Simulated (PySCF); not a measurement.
# C5H6F2: core binding energies at several levels of theory, part 3 of 4

PySCF 2.14.0. Atoms count from 0. Earlier steps stand in the parts before.

## 6. Core holes by ΔSCF: HF, X2C

Job settings and geometry (Å):

```
{"job": {"kind": "xps", "xc": "HF"}, "charge": 0, "multiplicity": 1}
F      2.059196     0.504450     1.988700
C      1.773835    -0.172214     0.875199
C      0.651476     0.032559     0.200445
C     -0.580279     0.857965     0.470253
C     -1.329873    -0.148738    -0.419057
F     -2.211325     0.371054    -1.320111
C      0.012022    -0.643763    -0.986395
H      2.547696    -0.894228     0.598868
H     -0.539485     1.840415    -0.029840
H     -0.906336     0.992847     1.511528
H     -1.847133    -0.923009     0.170880
H      0.226074    -0.108905    -1.927501
H      0.158294    -1.723027    -1.138702
```

Level: delta-SCF UKS HF, pcX-2 on the ionised atom, pcseg-1 elsewhere, spin-free X2C.

What it wrote:

```text
ground state, core basis on atom 0 (F), 159 functions
  cycle   1  E = -391.71147341  |g| = 7.30e-01
  cycle   2  E = -391.81604928  |g| = 4.14e-01
  cycle   3  E = -391.84536388  |g| = 8.07e-02
  cycle   4  E = -391.84722328  |g| = 2.19e-02
  cycle   5  E = -391.84736812  |g| = 5.49e-03
  cycle   6  E = -391.84737946  |g| = 1.87e-03
  cycle   7  E = -391.84738138  |g| = 7.45e-04
  cycle   8  E = -391.84738161  |g| = 1.80e-04
  E(ground) = -391.84738161 Eh
hole in F 1s of atom 0
  cycle   1  E = -365.51401816  |g| = 2.56e+00
  cycle   2  E = -366.18278712  |g| = 1.17e+00
  cycle   3  E = -366.41005096  |g| = 9.11e-02
  cycle   4  E = -366.41284000  |g| = 3.08e-02
  cycle   5  E = -366.41332382  |g| = 1.27e-02
  cycle   6  E = -366.41349542  |g| = 4.65e-03
  cycle   7  E = -366.41351440  |g| = 1.54e-03
  cycle   8  E = -366.41351761  |g| = 8.50e-04
  cycle   9  E = -366.41351948  |g| = 6.98e-04
  cycle  10  E = -366.41352130  |g| = 6.32e-04
  cycle  11  E = -366.41352488  |g| = 5.22e-04
  cycle  12  E = -366.41353014  |g| = 2.99e-04
  E(ion) = -366.41353014 Eh   <S^2> = 0.7624   hole on atom = 1.000   binding energy = 692.090 eV
ground state, core basis on atom 1 (C), 159 functions
  cycle   1  E = -391.79768707  |g| = 5.81e-02
  cycle   2  E = -391.79803295  |g| = 3.42e-02
  cycle   3  E = -391.79821202  |g| = 3.30e-03
  cycle   4  E = -391.79821608  |g| = 7.97e-04
  cycle   5  E = -391.79821646  |g| = 3.86e-04
  E(ground) = -391.79821646 Eh
hole in C 1s of atom 1
  cycle   1  E = -380.47129598  |g| = 1.49e+00
  cycle   2  E = -380.78232330  |g| = 8.99e-01
  cycle   3  E = -381.03569385  |g| = 1.45e-01
  cycle   4  E = -381.04557014  |g| = 4.71e-02
  cycle   5  E = -381.04720297  |g| = 2.39e-02
  cycle   6  E = -381.04846004  |g| = 1.54e-02
  cycle   7  E = -381.04915497  |g| = 1.12e-02
  cycle   8  E = -381.04972321  |g| = 7.81e-03
  cycle   9  E = -381.05012611  |g| = 3.11e-03
  cycle  10  E = -381.05018370  |g| = 1.40e-03
  cycle  11  E = -381.05018968  |g| = 8.22e-04
  cycle  12  E = -381.05019159  |g| = 4.24e-04
  E(ion) = -381.05019159 Eh   <S^2> = 0.8851   hole on atom = 1.000   binding energy = 292.469 eV
ground state, core basis on atom 2 (C), 159 functions
  cycle   1  E = -391.79794856  |g| = 3.29e-02
  cycle   2  E = -391.79809848  |g| = 9.60e-03
  cycle   3  E = -391.79811625  |g| = 4.98e-03
  cycle   4  E = -391.79812228  |g| = 6.31e-04
  cycle   5  E = -391.79812247  |g| = 2.63e-04
  E(ground) = -391.79812247 Eh
hole in C 1s of atom 2
  cycle   1  E = -380.54076688  |g| = 1.51e+00
  cycle   2  E = -380.81816964  |g| = 9.39e-01
  cycle   3  E = -381.10648000  |g| = 1.45e-01
  cycle   4  E = -381.11625337  |g| = 4.29e-02
  cycle   5  E = -381.11765539  |g| = 2.38e-02
  cycle   6  E = -381.11897370  |g| = 1.77e-02
  cycle   7  E = -381.12011878  |g| = 1.42e-02
  cycle   8  E = -381.12139331  |g| = 1.12e-02
  cycle   9  E = -381.12241653  |g| = 5.71e-03
  cycle  10  E = -381.12265044  |g| = 1.99e-03
  cycle  11  E = -381.12266282  |g| = 6.66e-04
  cycle  12  E = -381.12266424  |g| = 3.40e-04
  E(ion) = -381.12266424 Eh   <S^2> = 0.9831   hole on atom = 1.000   binding energy = 290.494 eV
ground state, core basis on atom 3 (C), 159 functions
  cycle   1  E = -391.79587106  |g| = 3.05e-02
  cycle   2  E = -391.79601217  |g| = 6.30e-03
  cycle   3  E = -391.79602248  |g| = 3.07e-03
  cycle   4  E = -391.79602477  |g| = 5.32e-04
  cycle   5  E = -391.79602490  |g| = 2.61e-04
  E(ground) = -391.79602490 Eh
hole in C 1s of atom 3
  cycle   1  E = -380.54391650  |g| = 1.50e+00
  cycle   2  E = -380.88411395  |g| = 8.00e-01
  cycle   3  E = -381.09486738  |g| = 1.20e-01
  cycle   4  E = -381.10091821  |g| = 3.26e-02
  cycle   5  E = -381.10159478  |g| = 1.73e-02
  cycle   6  E = -381.10208184  |g| = 1.01e-02
  cycle   7  E = -381.10234273  |g| = 4.29e-03
  cycle   8  E = -381.10239465  |g| = 2.27e-03
  cycle   9  E = -381.10241004  |g| = 1.85e-03
  cycle  10  E = -381.10242154  |g| = 1.75e-03
  cycle  11  E = -381.10244280  |g| = 1.64e-03
  cycle  12  E = -381.10250003  |g| = 1.36e-03
  cycle  13  E = -381.10256813  |g| = 8.92e-04
  cycle  14  E = -381.10258703  |g| = 5.03e-04
  cycle  15  E = -381.10258985  |g| = 2.15e-04
  E(ion) = -381.10258985 Eh   <S^2> = 0.8172   hole on atom = 1.000   binding energy = 290.983 eV
ground state, core basis on atom 4 (C), 159 functions
  cycle   1  E = -391.80121949  |g| = 3.47e-02
  cycle   2  E = -391.80138753  |g| = 6.96e-03
  cycle   3  E = -391.80139841  |g| = 3.20e-03
  cycle   4  E = -391.80140069  |g| = 5.54e-04
  cycle   5  E = -391.80140083  |g| = 2.34e-04
  E(ground) = -391.80140083 Eh
hole in C 1s of atom 4
  cycle   1  E = -380.47195439  |g| = 1.49e+00
  cycle   2  E = -380.78577028  |g| = 8.64e-01
  cycle   3  E = -381.01890614  |g| = 1.54e-01
  cycle   4  E = -381.02769454  |g| = 4.75e-02
  cycle   5  E = -381.02882407  |g| = 1.99e-02
  cycle   6  E = -381.02947516  |g| = 1.25e-02
  cycle   7  E = -381.02991188  |g| = 6.19e-03
  cycle   8  E = -381.03001039  |g| = 2.82e-03
  cycle   9  E = -381.03002986  |g| = 1.54e-03
  cycle  10  E = -381.03003520  |g| = 1.00e-03
  cycle  11  E = -381.03003930  |g| = 7.17e-04
  cycle  12  E = -381.03004174  |g| = 6.39e-04
  cycle  13  E = -381.03004383  |g| = 6.04e-04
  cycle  14  E = -381.03004686  |g| = 5.62e-04
  cycle  15  E = -381.03005628  |g| = 4.27e-04
  E(ion) = -381.03005628 Eh   <S^2> = 0.8039   hole on atom = 1.000   binding energy = 293.103 eV
ground state, core basis on atom 5 (F), 159 functions
  cycle   1  E = -391.84691568  |g| = 4.01e-02
  cycle   2  E = -391.84702916  |g| = 1.04e-02
  cycle   3  E = -391.84704460  |g| = 5.40e-03
  cycle   4  E = -391.84704937  |g| = 7.41e-04
  cycle   5  E = -391.84704964  |g| = 2.78e-04
  E(ground) = -391.84704964 Eh
hole in F 1s of atom 5
  cycle   1  E = -365.53721560  |g| = 2.56e+00
  cycle   2  E = -366.20709442  |g| = 1.17e+00
  cycle   3  E = -366.43067546  |g| = 8.58e-02
  cycle   4  E = -366.43269396  |g| = 2.12e-02
  cycle   5  E = -366.43295347  |g| = 1.22e-02
  cycle   6  E = -366.43304741  |g| = 3.46e-03
  cycle   7  E = -366.43305813  |g| = 1.12e-03
  cycle   8  E = -366.43305923  |g| = 4.10e-04
  E(ion) = -366.43305923 Eh   <S^2> = 0.7614   hole on atom = 1.000   binding energy = 691.550 eV
ground state, core basis on atom 6 (C), 159 functions
  cycle   1  E = -391.79537644  |g| = 5.69e-02
  cycle   2  E = -391.79572168  |g| = 3.24e-02
  cycle   3  E = -391.79588380  |g| = 3.76e-03
  cycle   4  E = -391.79588755  |g| = 9.46e-04
  cycle   5  E = -391.79588781  |g| = 2.89e-04
  E(ground) = -391.79588781 Eh
hole in C 1s of atom 6
  cycle   1  E = -380.53935761  |g| = 1.50e+00
  cycle   2  E = -380.87984691  |g| = 7.99e-01
  cycle   3  E = -381.08995478  |g| = 1.20e-01
  cycle   4  E = -381.09601718  |g| = 3.29e-02
  cycle   5  E = -381.09669772  |g| = 1.73e-02
  cycle   6  E = -381.09718901  |g| = 1.02e-02
  cycle   7  E = -381.09745187  |g| = 4.35e-03
  cycle   8  E = -381.09750626  |g| = 2.21e-03
  cycle   9  E = -381.09752199  |g| = 1.80e-03
  cycle  10  E = -381.09753332  |g| = 1.71e-03
  cycle  11  E = -381.09755318  |g| = 1.60e-03
  cycle  12  E = -381.09760846  |g| = 1.29e-03
  cycle  13  E = -381.09767258  |g| = 7.56e-04
  cycle  14  E = -381.09768295  |g| = 4.32e-04
  E(ion) = -381.09768295 Eh   <S^2> = 0.8125   hole on atom = 1.000   binding energy = 291.113 eV
```

Run time: 30 s. Hardware: 1 thread of AMD EPYC 7R43, shared host; peak memory 0.58 GiB.

The holes in one table. −ε is the ground-state orbital energy:

| hole | stands for | environment | ΔSCF (eV) | −ε (eV) | ⟨S²⟩ |
| --- | --- | --- | --- | --- | --- |
| F1s on F0 | F0 | vinylic fluorine | 692.09 | 716.6 | 0.762 |
| C1s on C1 | C1 | alkene CH bonded to F | 292.47 (doubtful) | 308.2 | 0.885 |
| C1s on C2 | C2 | fully substituted alkene carbon | 290.49 (doubtful) | 306.3 | 0.983 |
| C1s on C3 | C3 | allylic sp3 CH2 | 290.98 | 306.2 | 0.817 |
| C1s on C4 | C4 | sp3 CH bonded to F | 293.10 | 308.3 | 0.804 |
| F1s on F5 | F5 | fluorine on an sp3 carbon | 691.55 | 715.9 | 0.761 |
| C1s on C6 | C6 | allylic sp3 CH2 | 291.11 | 306.3 | 0.812 |

Doubtful: the ion did not converge, its hole moved, or its ⟨S²⟩ is well above 0.75.

## 7. X-ray photoelectron lines: SCAN, X2C

Settings changed since step 6:

```diff
@@ -1,2 +1,2 @@
-{"job": {"kind": "xps", "xc": "HF"}, "charge": 0, "multiplicity": 1}
+{"job": {"kind": "xps", "basis": "pcX-1"}, "charge": 0, "multiplicity": 1}
 F      2.059196     0.504450     1.988700
```

With the program's defaults for keys left out, this is: delta-SCF UKS SCAN, pcX-1 on the ionised atom, pcseg-1 elsewhere, spin-free X2C.

What it wrote:

```text
ground state, core basis on atom 0 (F), 138 functions
  cycle   1  E = -393.70956665  |g| = 6.55e-01
  cycle   2  E = -393.62626085  |g| = 9.78e-01
  cycle   3  E = -393.78031051  |g| = 1.12e-01
  cycle   4  E = -393.78296591  |g| = 3.95e-02
  cycle   5  E = -393.78332904  |g| = 1.64e-02
  cycle   6  E = -393.78338326  |g| = 7.35e-03
  cycle   7  E = -393.78339718  |g| = 1.05e-03
  cycle   8  E = -393.78339807  |g| = 4.89e-04
  E(ground) = -393.78968622 Eh
hole in F 1s of atom 0
  cycle   1  E = -367.42546742  |g| = 2.57e+00
  cycle   2  E = -365.61522371  |g| = 2.71e+00
  cycle   3  E = -367.33663039  |g| = 1.30e+00
  cycle   4  E = -368.24489933  |g| = 3.84e-01
  cycle   5  E = -368.28251190  |g| = 2.30e-01
  cycle   6  E = -368.30399280  |g| = 9.55e-02
  cycle   7  E = -368.30774218  |g| = 1.62e-02
  cycle   8  E = -368.30782780  |g| = 6.69e-03
  cycle   9  E = -368.30784761  |g| = 1.43e-03
  cycle  10  E = -368.30784843  |g| = 6.35e-04
  cycle  11  E = -368.30784902  |g| = 3.18e-04
  E(ion) = -368.31967313 Eh   <S^2> = 0.7564   hole on atom = 1.000   binding energy = 693.074 eV
ground state, core basis on atom 1 (C), 138 functions
  cycle   1  E = -393.78698735  |g| = 3.63e-02
  cycle   2  E = -393.78647855  |g| = 5.62e-02
  cycle   3  E = -393.78715838  |g| = 1.46e-02
  cycle   4  E = -393.78721255  |g| = 4.43e-03
  cycle   5  E = -393.78721604  |g| = 1.32e-03
  cycle   6  E = -393.78721691  |g| = 2.62e-04
  E(ground) = -393.79137714 Eh
hole in C 1s of atom 1
  cycle   1  E = -382.46329679  |g| = 1.50e+00
  cycle   2  E = -377.96262252  |g| = 3.01e+00
  cycle   3  E = -382.38000957  |g| = 1.24e+00
  cycle   4  E = -382.94272198  |g| = 4.93e-01
  cycle   5  E = -382.99904567  |g| = 3.06e-01
  cycle   6  E = -383.02915590  |g| = 1.15e-01
  cycle   7  E = -383.03457074  |g| = 2.68e-02
  cycle   8  E = -383.03491359  |g| = 7.22e-03
  cycle   9  E = -383.03495573  |g| = 3.61e-03
  cycle  10  E = -383.03496888  |g| = 2.73e-03
  cycle  11  E = -383.03497710  |g| = 9.38e-04
  cycle  12  E = -383.03497837  |g| = 4.59e-04
  E(ion) = -383.03995279 Eh   <S^2> = 0.7876   hole on atom = 1.000   binding energy = 292.561 eV
ground state, core basis on atom 2 (C), 138 functions
  cycle   1  E = -393.78740264  |g| = 5.31e-02
  cycle   2  E = -393.78506748  |g| = 1.07e-01
  cycle   3  E = -393.78799972  |g| = 1.32e-02
  cycle   4  E = -393.78803654  |g| = 5.99e-03
  cycle   5  E = -393.78804178  |g| = 1.59e-03
  cycle   6  E = -393.78804276  |g| = 2.96e-04
  E(ground) = -393.79253950 Eh
hole in C 1s of atom 2
  cycle   1  E = -382.52625805  |g| = 1.52e+00
  cycle   2  E = -381.43604540  |g| = 2.11e+00
  cycle   3  E = -382.95590005  |g| = 6.09e-01
  cycle   4  E = -383.05153315  |g| = 3.70e-01
  cycle   5  E = -383.09811814  |g| = 9.21e-02
  cycle   6  E = -383.10109881  |g| = 2.99e-02
  cycle   7  E = -383.10155386  |g| = 1.12e-02
  cycle   8  E = -383.10166417  |g| = 5.85e-03
  cycle   9  E = -383.10172248  |g| = 3.24e-03
  cycle  10  E = -383.10175136  |g| = 2.34e-03
  cycle  11  E = -383.10175481  |g| = 1.17e-03
  cycle  12  E = -383.10175578  |g| = 2.20e-04
  E(ion) = -383.10636734 Eh   <S^2> = 0.8053   hole on atom = 1.000   binding energy = 290.786 eV
ground state, core basis on atom 3 (C), 138 functions
  cycle   1  E = -393.78629326  |g| = 4.27e-02
  cycle   2  E = -393.78557778  |g| = 6.66e-02
  cycle   3  E = -393.78663875  |g| = 1.50e-02
  cycle   4  E = -393.78668991  |g| = 5.31e-03
  cycle   5  E = -393.78669526  |g| = 1.04e-03
  cycle   6  E = -393.78669761  |g| = 2.74e-04
  E(ground) = -393.79057697 Eh
hole in C 1s of atom 3
  cycle   1  E = -382.52657854  |g| = 1.51e+00
  cycle   2  E = -381.66378015  |g| = 1.94e+00
  cycle   3  E = -382.98027845  |g| = 5.02e-01
  cycle   4  E = -383.02552520  |g| = 3.78e-01
  cycle   5  E = -383.08792220  |g| = 7.47e-02
  cycle   6  E = -383.08987470  |g| = 3.90e-02
  cycle   7  E = -383.09043458  |g| = 8.91e-03
  cycle   8  E = -383.09046867  |g| = 3.17e-03
  cycle   9  E = -383.09048021  |g| = 1.28e-03
  cycle  10  E = -383.09048345  |g| = 8.04e-04
  cycle  11  E = -383.09048616  |g| = 6.00e-04
  cycle  12  E = -383.09048617  |g| = 3.39e-04
  E(ion) = -383.09380518 Eh   <S^2> = 0.7696   hole on atom = 1.000   binding energy = 291.074 eV
ground state, core basis on atom 4 (C), 138 functions
  cycle   1  E = -393.78641269  |g| = 4.65e-02
  cycle   2  E = -393.78597533  |g| = 6.20e-02
  cycle   3  E = -393.78686540  |g| = 6.86e-03
  cycle   4  E = -393.78686536  |g| = 6.72e-03
  cycle   5  E = -393.78687542  |g| = 1.35e-03
  cycle   6  E = -393.78687625  |g| = 4.13e-04
  E(ground) = -393.79037539 Eh
hole in C 1s of atom 4
  cycle   1  E = -382.45608561  |g| = 1.51e+00
  cycle   2  E = -379.30933012  |g| = 2.67e+00
  cycle   3  E = -382.58776035  |g| = 9.89e-01
  cycle   4  E = -382.93739901  |g| = 4.63e-01
  cycle   5  E = -383.00724733  |g| = 1.55e-01
  cycle   6  E = -383.01347914  |g| = 6.44e-02
  cycle   7  E = -383.01506949  |g| = 2.58e-02
  cycle   8  E = -383.01539441  |g| = 7.96e-03
  cycle   9  E = -383.01543096  |g| = 2.56e-03
  cycle  10  E = -383.01543540  |g| = 1.44e-03
  cycle  11  E = -383.01543805  |g| = 5.14e-04
  cycle  12  E = -383.01543764  |g| = 3.62e-04
  E(ion) = -383.01902415 Eh   <S^2> = 0.7724   hole on atom = 1.000   binding energy = 293.103 eV
ground state, core basis on atom 5 (F), 138 functions
  cycle   1  E = -393.78286211  |g| = 4.45e-02
  cycle   2  E = -393.78258442  |g| = 4.78e-02
  cycle   3  E = -393.78308721  |g| = 1.48e-02
  cycle   4  E = -393.78311281  |g| = 9.44e-03
  cycle   5  E = -393.78313230  |g| = 1.52e-03
  cycle   6  E = -393.78313267  |g| = 4.15e-04
  E(ground) = -393.78942559 Eh
hole in F 1s of atom 5
  cycle   1  E = -367.45064965  |g| = 2.57e+00
  cycle   2  E = -365.82899353  |g| = 2.56e+00
  cycle   3  E = -367.38553192  |g| = 1.30e+00
  cycle   4  E = -368.28120793  |g| = 3.41e-01
  cycle   5  E = -368.27451636  |g| = 3.05e-01
  cycle   6  E = -368.32191469  |g| = 9.45e-02
  cycle   7  E = -368.32594985  |g| = 2.58e-02
  cycle   8  E = -368.32619038  |g| = 7.75e-03
  cycle   9  E = -368.32620675  |g| = 3.53e-03
  cycle  10  E = -368.32621274  |g| = 5.00e-04
  E(ion) = -368.33779545 Eh   <S^2> = 0.7565   hole on atom = 1.000   binding energy = 692.574 eV
ground state, core basis on atom 6 (C), 138 functions
  cycle   1  E = -393.78623131  |g| = 4.10e-02
  cycle   2  E = -393.78596187  |g| = 5.42e-02
  cycle   3  E = -393.78651307  |g| = 6.49e-03
  cycle   4  E = -393.78651427  |g| = 4.69e-03
  cycle   5  E = -393.78652210  |g| = 1.23e-03
  cycle   6  E = -393.78652237  |g| = 3.45e-04
  E(ground) = -393.79077017 Eh
hole in C 1s of atom 6
  cycle   1  E = -382.52251755  |g| = 1.51e+00
  cycle   2  E = -381.64515860  |g| = 1.95e+00
  cycle   3  E = -382.96928962  |g| = 5.25e-01
  cycle   4  E = -383.01963663  |g| = 3.93e-01
  cycle   5  E = -383.08333151  |g| = 7.49e-02
  cycle   6  E = -383.08537192  |g| = 3.51e-02
  cycle   7  E = -383.08583648  |g| = 9.10e-03
  cycle   8  E = -383.08587108  |g| = 3.41e-03
  cycle   9  E = -383.08588257  |g| = 1.28e-03
  cycle  10  E = -383.08588624  |g| = 7.64e-04
  cycle  11  E = -383.08588664  |g| = 4.87e-04
  E(ion) = -383.08977519 Eh   <S^2> = 0.7695   hole on atom = 1.000   binding energy = 291.189 eV
```

Wall time 34 s (1 thread of AMD EPYC 7R43, shared host); peak memory 0.45 GiB.

The holes in one table. −ε is the ground-state orbital energy:

| hole | stands for | environment | ΔSCF (eV) | −ε (eV) | ⟨S²⟩ |
| --- | --- | --- | --- | --- | --- |
| F1s on F0 | F0 | vinylic fluorine | 693.07 | 666.7 | 0.756 |
| C1s on C1 | C1 | alkene CH bonded to F | 292.56 | 275.8 | 0.788 |
| C1s on C2 | C2 | fully substituted alkene carbon | 290.79 | 274.1 | 0.805 |
| C1s on C3 | C3 | allylic sp3 CH2 | 291.07 | 274.0 | 0.770 |
| C1s on C4 | C4 | sp3 CH bonded to F | 293.10 | 276.0 | 0.772 |
| F1s on F5 | F5 | fluorine on an sp3 carbon | 692.57 | 666.0 | 0.756 |
| C1s on C6 | C6 | allylic sp3 CH2 | 291.19 | 274.1 | 0.770 |

[end of part 3 of 4]
